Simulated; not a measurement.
# ScAl: from a guess to a relaxed structure, part 2 of 2

The task: take a trial cell of ScAl to zero force and stress.

DFT PBE, scalar-relativistic, plane waves, PAW.

### 5 Full relaxation

The end of the coarse run is made exact in the group found at a tolerance of 0.06 Å and reduced to its primitive cell.

The input, input.yaml:

```yaml
crystal:
  lattice:
    - [3.0344770497, 0.0, 0.0]
    - [-1.5172385249, 2.6279342123, 0.0]
    - [0.0, 0.0, 5.7419663221]
  atoms:
    - { symbol: Sc, position: [0.0, 0.0, 0.0] }
    - { symbol: Al, position: [0.0, 0.0, 0.5] }
basis:
  ecutwfc: 420
kpoints:
  mp_grid: { grid: [24, 24, 10] }
hamiltonian:
  xc: pbe
scf:
  occupations: { method: gaussian, width: 0.1 }
output:
  forces: true
  stress: true
  eigenvalues: true
relax:
  adjacent_minimum: "off"
  f_tol: 0.01
  max_steps: 80
  cell: { stress_tol: 0.05 }
```

On the command line:

```bash
$ dft run input.yaml --threads 1 --pin off --max-ram 2560MiB --backend cpu --events-out ev --progress --plain --runs-dir out
```

The program printed, shortened:

```text
Warning: RAYON_NUM_THREADS=1 ignored (pool sized by the plan → 1); use --threads N
[...]
Pseudopotentials: kind: paw
Pseudopotential: Sc, paw, valence charge 11, recommended cutoff 420 eV (normal), Sc.paw
Pseudopotential: Al, paw, valence charge 3, recommended cutoff 420 eV (normal), Al.paw
Functional definition: PBE
[...]
Crystal: 2 atoms, lattice volume = 45.789 Å³
Basis set: ecut = 420 eV, 883 PW (Γ), exchange–correlation on 48×48×80 points (8 copies of the dense FFT grid, shifted against one another)
Bands: 11, of which v1, the nominal top of the filled ones, is band 7 counted from 1 (6 counted from 0)
Symmetry: 24 space group operations
Space group: P6/mmm (ITA 191), of the structure as read, at distance tolerance 3.6e-5 Å
k-points: 366 of 5760
[...]
SCF iter   1: F=—  HF=-2672.476650 eV  |F-HF|=—  |Δ(HF+E_count)|=         —  Δρ=2.76e-3  dr2=4.68e-3  ethr=1.77e-3  ⟨swp⟩=5.0  Hψ=21508  notcnv=0
[...]
  atom   2  Al     0.00000000     0.00000000     0.00000000
[...]
--- Stress (GPa, compression-positive) ---
        0.019819       0.000000       0.000000
        0.000000       0.019819       0.000000
        0.000000       0.000000      -0.001465
  P = ⅓ Tr σ = 0.0127 GPa (0.127 kbar)
--- Band table (eV; the first three rows and the last of 366) ---
  k-point 0: bands = ["-41.5235", "-20.1897", "-19.8106", "-19.8106", "-0.4374", "5.0039", "5.1779", "9.4862", "9.6131", "9.6131", "11.4048"]
[...]
--- Relaxed structure (3 steps of the walk, 3 accepted, 1 SCFs on fresh bases) ---
  F+E_penalty+E_count = -2672.48652667 eV   max|allowed force component| = 8.217e-33 eV/Å   (the final SCF, on the basis selected at the relaxed cell)
  cell:  # Å, volume = 44.8220 Å³
    - [2.9856036356526925, 2.8402594080671557e-11, 0.0]
    - [-1.4928018178509435, 2.5856085940922098, 0.0]
    - [0.0, 0.0, 5.806256183334758]
  atoms:
    - { symbol: Sc, position: [-5.725534383820468e-37, -1.1451068767452255e-36, 0.0] }
    - { symbol: Al, position: [5.725534383820468e-37, 1.1451068767452255e-36, 0.5] }
```

Run time: 62 s. Hardware: 1 thread of Intel Xeon Platinum 8259CL at 2.50GHz (Skylake/Cascade Lake), shared host; peak memory 0.53 GiB.

Step by step:

| step | energy from step 1 (eV/cell) | largest force component (eV/Å) | pressure (GPa) | volume (Å³) |
| --- | --- | --- | --- | --- |
| 1 | 0.0000 | 0.0000 | -0.59 | 45.79 |
| 2 | -0.0106 | 0.0000 | -0.21 | 45.06 |
| 3 | -0.0108 | 0.0000 | 0.01 | 44.82 |
| 4 | -0.0106 | 0.0000 | 0.01 | 44.82 |

Step 1 is the start. Step 4 repeats the geometry before it on a plane-wave basis chosen anew for that cell, so its energy need not be comparable with the rows above.

|  | before | after | change |
| --- | --- | --- | --- |
| a (Å) | 3.034 | 2.986 | -1.6 % |
| b (Å) | 3.034 | 2.986 | -1.6 % |
| c (Å) | 5.742 | 5.806 | +1.1 % |
| volume (Å³/atom) | 22.89 | 22.41 | -2.1 % |
| shortest distance (Å) | 2.871 | 2.903 | +1.1 % |
| space group (0.01 Å) | P6/mmm | P6/mmm | same |

The run keeps the 24 symmetry operations of the start, so it could not have lowered the symmetry.

### 6 Changing settings: mp_grid.grid [30, 30, 12], hubbard.sites [{species: Sc, l: d, u_eff: 2.0}], hubbard.double_counting amf, pseudopotentials.kind nc, pseudopotentials.accuracy standard

The input, input.yaml:

```yaml
crystal:
  lattice:
    - [2.9856036357, 0.0, 0.0]
    - [-1.4928018179, 2.5856085941, 0.0]
    - [0.0, 0.0, 5.8062561833]
  atoms:
    - { symbol: Sc, position: [0.0, 0.0, 0.0] }
    - { symbol: Al, position: [0.0, 0.0, 0.5] }
basis:
  ecutwfc: 420
kpoints:
  mp_grid: { grid: [30, 30, 12] }
hamiltonian:
  xc: pbe
  hubbard: { sites: [{ species: Sc, l: d, u_eff: 2.0 }], double_counting: amf }
  pseudopotentials: { kind: nc, accuracy: standard }
scf:
  occupations: { method: gaussian, width: 0.1 }
output:
  forces: true
  eigenvalues: true
  stress: true
```

On the command line:

```bash
$ dft run input.yaml --threads 1 --pin off --max-ram 2560MiB --backend cpu --events-out ev --progress --plain --runs-dir out
```

The program printed, shortened:

```text
Warning: basis.ecutwfc = 420 eV is below the records' recommended 1061.244064 eV, and the density's cutoff is lower with it unless basis.ecutrho_ratio is high enough to keep the records' density cutoff: compare with a run at a higher cutoff
Warning: RAYON_NUM_THREADS=1 ignored (pool sized by the plan → 1); use --threads N
[...]
Pseudopotentials: kind: nc
Pseudopotential: Sc, nc, valence charge 11, recommended cutoff 1061.244064 eV (normal), Sc.nc.paw (PseudoDojo's, or run here from an input of PseudoDojo's; its table is named by hamiltonian.pseudopotentials.accuracy)
Pseudopotential: Al, nc, valence charge 3, recommended cutoff 544.227725 eV (normal), Al.nc.paw (PseudoDojo's, or run here from an input of PseudoDojo's; its table is named by hamiltonian.pseudopotentials.accuracy)
Functional definition: PBE
[...]
Crystal: 2 atoms, lattice volume = 44.822 Å³
Basis set: ecut = 420 eV, 835 PW (Γ), exchange–correlation on 40×40×80 points (8 copies of the dense FFT grid, shifted against one another)
[...]
k-points: 637 of 10800
[...]
SCF iter   1: F=—  HF=-1375.199873 eV  |F-HF|=—  |Δ(HF+E_count)|=         —  Δρ=4.89e-2  dr2=8.82e-1  ethr=3.10e-3  ⟨swp⟩=4.9  Hψ=40799  notcnv=0
[...]
SCF iter   8: F=-1374.959089 eV  HF=-1374.959089 eV  |F-HF|=2.12e-9  |Δ(HF+E_count)|=   6.51e-8  Δρ=3.69e-6  dr2=1.79e-9  ethr=7.14e-10  ⟨swp⟩=6.4  Hψ=35398  notcnv=0
[...]
SCF converged after 8 iterations
Free energy (F): -1374.959089 eV
[...]
E sigma→0 (E₀):  -1374.952767 eV
Entropy (-TS):   -0.012645 eV (-6.322 meV/atom)
Fermi energy:    7.917004 eV
[...]
DFT+U double counting: amf (around mean field; hamiltonian.hubbard.double_counting)
--- Forces (eV/Å), atoms counted from 1 ---
  atom   1  Sc    -0.00000000    -0.00000000     0.00000000
  atom   2  Al    -0.00000000     0.00000000     0.00000000
[...]
--- Stress (GPa, compression-positive) ---
        3.841278      -0.000000       0.000000
       -0.000000       3.841278      -0.000000
        0.000000      -0.000000       1.343263
  P = ⅓ Tr σ = 3.0086 GPa (30.086 kbar)
--- Band table (eV; the first three rows and the last of 637) ---
  k-point 0: bands = ["-41.9455", "-21.6351", "-21.2889", "-21.2889", "-0.2520", "4.9636", "5.2062", "10.0712", "10.4940", "10.4940", "12.7653"]
[...]
Occupation matrices written to <dir>
```

It took 26 s on 1 thread of Intel Xeon Platinum 8259CL at 2.50GHz (Skylake/Cascade Lake), shared host; peak memory 0.74 GiB.

```tsv
run	ending	energy change	pressure (GPa)	gap (eV)	force (eV/Å)	cycles	time
step 5	converged	-	0.0	0.00	0.00	-	62 s
variant	converged	not comparable	3.0	0.00	0.00	8	26 s
```

Total energies don't compare across a change of potentials; the pressure goes from 0.0 to 3.0 GPa. The k-point mesh and Hubbard U changed too. The cutoff is far under what these potentials recommend, so these values carry a basis error that can be large.

### 7 Summary of results

The summary covers parts 1 to 2. Changes of volume or cell count from the first structure of part 1.

```
                              quantity                                                                       value
symmetry at the end (tolerance 0.05 Å)                                                space group P6/mmm (No. 191)
                     conventional cell  a = 2.986 Å, b = 2.986 Å, c = 5.806 Å, α = 90.00°, β = 90.00°, γ = 120.00°
                                volume                                                               22.41 Å³/atom
              energy over the elements                                                               +0.42 eV/atom
                       gap on the mesh                                                                none (metal)
```

In words: The space group P6/mmm (No. 191) is kept, and the volume per atom grows by 9.4 % from the first guess. With a positive formation energy it can't be a ground state. No finished test with a distortion of lower symmetry is shown, so the end may be a saddle point. Other magnetic orders were not searched.
